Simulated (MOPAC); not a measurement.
# B2H4F2 (SMILES [BH2-]1[F+][BH2-][F+]1): PM6-D3H4

Aim: the adiabatic ionisation energy of B2H4F2 at PM6-D3H4, from 2 runs. 

Program for the calculation: MOPAC 23.2.5.

4 further runs of the same task are left out: 4 set aside as unsound or not needed.

## (1) Starting point

B2H4F2 has 8 atoms, charge 0, and is taken as a singlet. As SMILES, `[BH2-]1[F+][BH2-][F+]1`. All atoms were displaced at random from a relaxed shape. The run starts from this shape.

Bond lengths: B1–F2 1.550 Å, F2–B3 1.543 Å, B1–F4 1.547 Å, B3–F4 1.528 Å, B1–H5 1.201 Å, B1–H6 1.173 Å, B3–H7 1.205 Å, B3–H8 1.195 Å. Some angles: B1–F2–B3 91.4°, F2–B1–F4 87.8°, F2–B3–F4 88.7°, B1–F4–B3 92.1°, F2–B1–H5 109.2°, F2–B1–H6 110.3°, F4–B1–H5 109.2°, F4–B1–H6 111.0°, F2–B3–H7 108.9°, F2–B3–H8 110.1°.

## (2) A geometry optimisation at PM6-D3H4

job.mop reads:

```
PM6-D3H4 EF DISP CYCLES=300 GRADIENTS GNORM=0.01 PRECISE AUX(PRECISION=9) THREADS=1
B2F2H4

B     -0.493695     0.950574    -0.285394
F      0.656894     0.541810     0.669736
B      0.490696    -0.946054     0.294429
F     -0.623897    -0.541774    -0.670183
H     -0.037332     1.559911    -1.214308
H     -1.425626     1.309881     0.329356
H      1.456423    -1.301171    -0.333167
H      0.046906    -1.557141     1.220992
```

The run is started by

```bash
$ mopac job.mop
```

job.out, cut to the lines that bear on the results:

```text
MOPAC v23.2.5
PM6-D3H4 CALCULATION RESULTS
[...]
 *  GNORM      - EXIT WHEN GRADIENT NORM DROPS BELOW 0.010
[...]
           Empirical Formula: H4 B2 F2  =     8 atoms
      MOLECULAR POINT GROUP   :   C2h
[...]
 CYCLE:     1 TIME:   0.008 TIME LEFT:  2.00D  GRAD.:    60.933 HEAT: -149.3101
[...]
 CYCLE:    32 TIME:   0.000 TIME LEFT:  2.00D  GRAD.:     0.003 HEAT: -151.7940
[...]
     SCF FIELD WAS ACHIEVED
[...]
                              SUM =       -151.79396 KCAL/MOL = FINAL HEAT OF FORMATION
          TOTAL ENERGY            =      -1109.42578 EV
          ELECTRONIC ENERGY       =      -2559.07785 EV
          CORE-CORE REPULSION     =       1449.65207 EV
          COSMO AREA              =         91.70 SQUARE ANGSTROMS
          COSMO VOLUME            =         75.31 CUBIC ANGSTROMS
          GRADIENT NORM           =          0.00310          =       0.00110 PER ATOM
          IONIZATION POTENTIAL    =         11.508608 EV
          HOMO LUMO ENERGIES (EV) =        -11.509  0.392
          NO. OF FILLED LEVELS    =         12
          MOLECULAR WEIGHT        =         63.6484         POINT GROUP:  D2h
[...]
                             CARTESIAN COORDINATES
   1    B       -0.484358607     0.951020575    -0.291379577
   2    F        0.623606102     0.518657111     0.643313412
   3    B        0.502521510    -0.948254513     0.294454621
   4    F       -0.605699213    -0.515940717    -0.639952163
   5    H       -0.003339102     1.529809262    -1.218813682
   6    H       -1.433540414     1.273479756     0.357912808
   7    H        1.451656863    -1.270348614    -0.355089527
   8    H        0.021804788    -1.527353548     1.221848041
           Empirical Formula: H4 B2 F2  =     8 atoms
      MOLECULAR POINT GROUP   :   D2h
[...]
              NET ATOMIC CHARGES AND DIPOLE CONTRIBUTIONS
  ATOM NO.   TYPE          CHARGE      No. of ELECS.   s-Pop       p-Pop
    1          B           0.191823        2.8082     1.10634     1.70184
    2          F          -0.261605        7.2616     1.94374     5.31786
    3          B           0.191819        2.8082     1.10634     1.70184
    4          F          -0.261605        7.2616     1.94374     5.31786
    5          H           0.034890        0.9651     0.96511
    6          H           0.034893        0.9651     0.96511
    7          H           0.034892        0.9651     0.96511
    8          H           0.034892        0.9651     0.96511
 DIPOLE           X         Y         Z       TOTAL
 POINT-CHG.     0.000     0.000    -0.000     0.001
 HYBRID        -0.000    -0.000     0.000     0.000
 SUM            0.000     0.000    -0.000     0.000
[...]
 * JOB ENDED NORMALLY *
[...]
```

Wall time 0.08 s (1 thread of Arm Neoverse V1, shared host).

Steps, from the record of the run:

| step | energy from the first frame kept (eV) | largest force (eV/Å) |
| --- | --- | --- |
| 0 | 0.0000 | 1.6759 |
| 2 | -0.0923 | 0.5205 |
| 4 | -0.1028 | 0.2022 |
| 6 | -0.1059 | 0.0933 |
| 8 | -0.1076 | 0.0327 |
| 10 | -0.1077 | 0.0139 |
| 12 | -0.1077 | 0.0060 |
| 14 | -0.1077 | 0.0021 |
| 16 | -0.1077 | 0.0012 |
| 18 | -0.1077 | 0.0010 |
| 20 | -0.1077 | 0.0005 |
| 22 | -0.1077 | 0.0005 |
| 24 | -0.1077 | 0.0004 |
| 26 | -0.1077 | 0.0007 |
| 28 | -0.1077 | 0.0010 |
| 30 | -0.1077 | 0.0005 |
| 31 | -0.1077 | 0.0001 |

After the run. Bond lengths: B1–F2 1.513 Å, F2–B3 1.513 Å, B1–F4 1.513 Å, B3–F4 1.513 Å, B1–H5 1.194 Å, B1–H6 1.194 Å, B3–H7 1.194 Å, B3–H8 1.194 Å. Some angles: B1–F2–B3 94.4°, F2–B1–F4 85.6°, F2–B3–F4 85.6°, B1–F4–B3 94.4°, F2–B1–H5 108.9°, F2–B1–H6 108.9°, F4–B1–H5 108.9°, F4–B1–H6 108.9°, F2–B3–H7 108.9°, F2–B3–H8 108.9°.

## (3) The doublet cation: a structure relaxation at PM6-D3H4

calc.mop reads:

```
CHARGE=1 DOUBLET CYCLES=300 DISP UHF GNORM=0.05 PM6-D3H4 AUX(PRECISION=9) THREADS=1
job B2F2H4

B     -0.484359 1     0.951021 1    -0.291380 1
F      0.623606 1     0.518657 1     0.643313 1
B      0.502522 1    -0.948255 1     0.294455 1
F     -0.605699 1    -0.515941 1    -0.639952 1
H     -0.003339 1     1.529809 1    -1.218814 1
H     -1.433540 1     1.273480 1     0.357913 1
H      1.451657 1    -1.270349 1    -0.355090 1
H      0.021805 1    -1.527354 1     1.221848 1
```

The run is started by

```bash
$ mopac calc.mop
```

calc.out, cut to the lines that bear on the results:

```text
MOPAC v23.2.5
PM6-D3H4 CALCULATION RESULTS
[...]
 *  GNORM      - EXIT WHEN GRADIENT NORM DROPS BELOW 0.050
[...]
           Empirical Formula: H4 B2 F2  =     8 atoms
      MOLECULAR POINT GROUP   :   D2h
[...]
 CYCLE:     1 TIME:   0.000 TIME LEFT:  2.00D  GRAD.:    84.902 HEAT:  120.5460
[...]
 CYCLE:    58 TIME:   0.000 TIME LEFT:  2.00D  GRAD.:     0.045 HEAT:  79.45407
[...]
     SCF FIELD WAS ACHIEVED
[...]
                              SUM =         79.45407 KCAL/MOL = FINAL HEAT OF FORMATION
          TOTAL ENERGY            =      -1099.59949 EV
          ELECTRONIC ENERGY       =      -2527.91764 EV
          CORE-CORE REPULSION     =       1428.31815 EV
          COSMO AREA              =         94.40 SQUARE ANGSTROMS
          COSMO VOLUME            =         77.86 CUBIC ANGSTROMS
          GRADIENT NORM           =          0.04482          =       0.01584 PER ATOM
          IONIZATION POTENTIAL    =         16.293584 EV
          ALPHA SOMO LUMO (EV)    =        -16.294 -5.416
          BETA  SOMO LUMO (EV)    =        -17.510 -7.724
          NO. OF ALPHA ELECTRONS  =         12
          NO. OF BETA  ELECTRONS  =         11
          MOLECULAR WEIGHT        =         63.6484         POINT GROUP:  C2v
[...]
              NET ATOMIC CHARGES AND DIPOLE CONTRIBUTIONS
  ATOM NO.   TYPE          CHARGE      No. of ELECS.   s-Pop       p-Pop
    1          B           0.567220        2.4328     0.94319     1.48959
    2          F          -0.261252        7.2613     1.94550     5.31576
    3          B           0.524223        2.4758     1.18692     1.28886
    4          F          -0.261285        7.2613     1.94551     5.31577
    5          H           0.164249        0.8358     0.83575
    6          H           0.164288        0.8357     0.83571
    7          H           0.051249        0.9488     0.94875
    8          H           0.051310        0.9487     0.94869
 DIPOLE           X         Y         Z       TOTAL
 POINT-CHG.    -0.781     1.512    -0.467     1.765
 HYBRID        -0.125     0.242    -0.073     0.282
 SUM           -0.906     1.754    -0.540     2.047
[...]
                    (S**2)  =    0.757451
[...]
 * JOB ENDED NORMALLY *
[...]
```

It took 0.12 s on 1 thread of Arm Neoverse V1, shared host.

Steps, from the record of the run:

```csv
step,energy from the first frame kept (eV),largest force (eV/Å)
0,0.0000,2.0559
3,-0.2937,0.7556
6,-1.3932,0.9705
9,-1.7157,1.1253
12,-1.7615,0.2453
15,-1.7786,0.0901
18,-1.7812,0.0414
21,-1.7815,0.0166
24,-1.7816,0.0147
27,-1.7817,0.0134
30,-1.7818,0.0068
33,-1.7818,0.0079
36,-1.7819,0.0094
39,-1.7819,0.0020
42,-1.7819,0.0019
45,-1.7819,0.0062
48,-1.7819,0.0029
51,-1.7819,0.0027
54,-1.7819,0.0084
57,-1.7819,0.0011
```

After the run. Bond lengths: B1–F2 1.396 Å, F2–B3 1.687 Å, B1–F4 1.396 Å, B3–F4 1.687 Å, B1–H5 1.271 Å, B1–H6 1.271 Å, B3–H7 1.185 Å, B3–H8 1.185 Å. Some angles: B1–F2–B3 95.6°, F2–B1–F4 94.2°, F2–B3–F4 74.6°, B1–F4–B3 95.6°, F2–B1–H5 123.3°, F2–B1–H6 123.3°, F4–B1–H5 123.3°, F4–B1–H6 123.3°, F2–B3–H7 104.3°, F2–B3–H8 104.3°.

## (4) What came out

At PM6-D3H4:

```
                                                               quantity            value
                               run 1, PM6-D3H4: total energy at the end     -40.77065 Eh
                                         run 1, PM6-D3H4: dipole moment           0.00 D
                                           run 1, PM6-D3H4: HOMO energy        -11.51 eV
                                           run 1, PM6-D3H4: LUMO energy          0.39 eV
                                         run 1, PM6-D3H4: HOMO–LUMO gap         11.90 eV
                                     run 1, PM6-D3H4: dispersion energy     -1.00 kJ/mol
                                     run 1, PM6-D3H4: heat of formation  -151.8 kcal/mol
                                doublet cation: total energy at the end     -40.40954 Eh
                             doublet cation: HOMO energy (over α and β)        -16.29 eV
                             doublet cation: LUMO energy (over α and β)         -7.72 eV
                                      doublet cation: dispersion energy     -1.43 kJ/mol
                                      doublet cation: heat of formation    79.5 kcal/mol
                                                   doublet cation: ⟨S²⟩            0.757
adiabatic ionisation energy (to the doublet cation, no zero-point term)        10.028 eV
```

In words: The adiabatic ionisation energy (to the doublet cation, no zero-point term) is 10.03 eV (231 kcal/mol). The optimisation (run 1, PM6-D3H4) took 31 steps and changed the energy by -0.108 eV. The optimisation (doublet cation) took 57 steps and changed the energy by -1.782 eV.
